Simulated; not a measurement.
# MgBr2 (P-3m1): a single-point run

Wanted: a converged single-point run for MgBr2 (P-3m1), and a check of what comes out. The structure is shown as the input types it.

Program: an electronic-structure code. Level of theory: DFT PBEsol, scalar-relativistic, plane waves, PAW. These are calculated values, not measurements.

## (1) The system as given

The structure is trigonal, space group P-3m1 (No. 164). Conventional cell: a = 3.819 Å, b = 3.819 Å, c = 6.601 Å, α = 90.00°, β = 90.00°, γ = 120.00°. Around Mg (site symmetry -3m) lie 6 Br at 2.67 Å. Br (site symmetry 3m) has 3 Mg at 2.67 Å as nearest neighbours.

As a file:

```
CELL_PARAMETERS angstrom
3.81853 0.00000 0.00000
-1.90926 3.30694 0.00000
0.00000 0.00000 6.60083
ATOMIC_POSITIONS crystal
Mg 0.00000 0.00000 0.00000
Br 0.33333 0.66667 0.22776
Br 0.66667 0.33333 0.77224
```

## (2) Input and run

input.yaml reads:

```yaml
crystal:
  lattice:
    - [3.818525757981, 0.0, 0.0]
    - [-1.90926287899, 3.306940311417, 0.0]
    - [0.0, 0.0, 6.6008344529]
  atoms:
    - { symbol: Mg, position: [0.0, 0.0, 0.0] }
    - { symbol: Br, position: [0.3333333333333, 0.6666666666667, 0.2277581274] }
    - { symbol: Br, position: [0.6666666666667, 0.3333333333333, 0.7722418726] }
basis:
  ecutwfc: 420
  ecutrho_ratio: 4
kpoints:
  mp_grid: { grid: [0, 10, 6] }
hamiltonian:
  xc: pbesol
scf:
  occupations: { method: gaussian, width: 0.05 }
  max_iter: 60
output:
  forces: true
  stress: true
```

The run is started by

```bash
> dft run input.yaml --threads 4 --pin off --max-ram 4096MiB --backend cpu --events-out ev --progress --plain --runs-dir out
```

Q: Will this input give a usable result? If not, why, and what should change?

Nothing was computed: the input was turned down at the start. The line that matters: «invalid value for `kpoints.mp_grid.grid`: each dimension must be in 1..=255»

The suspect setting: kpoints.mp_grid.grid is [0, 10, 6]. The k-point mesh is ill-defined.

Remedy: set kpoints.mp_grid.grid to [10, 10, 6].

Cost: the run behind this (3 atoms in its input) lasted 0.37 s of wall time on 4 threads of AMD EPYC (Zen 3), with a peak memory of 0.085 GiB. The host was shared, and the program was a development build.
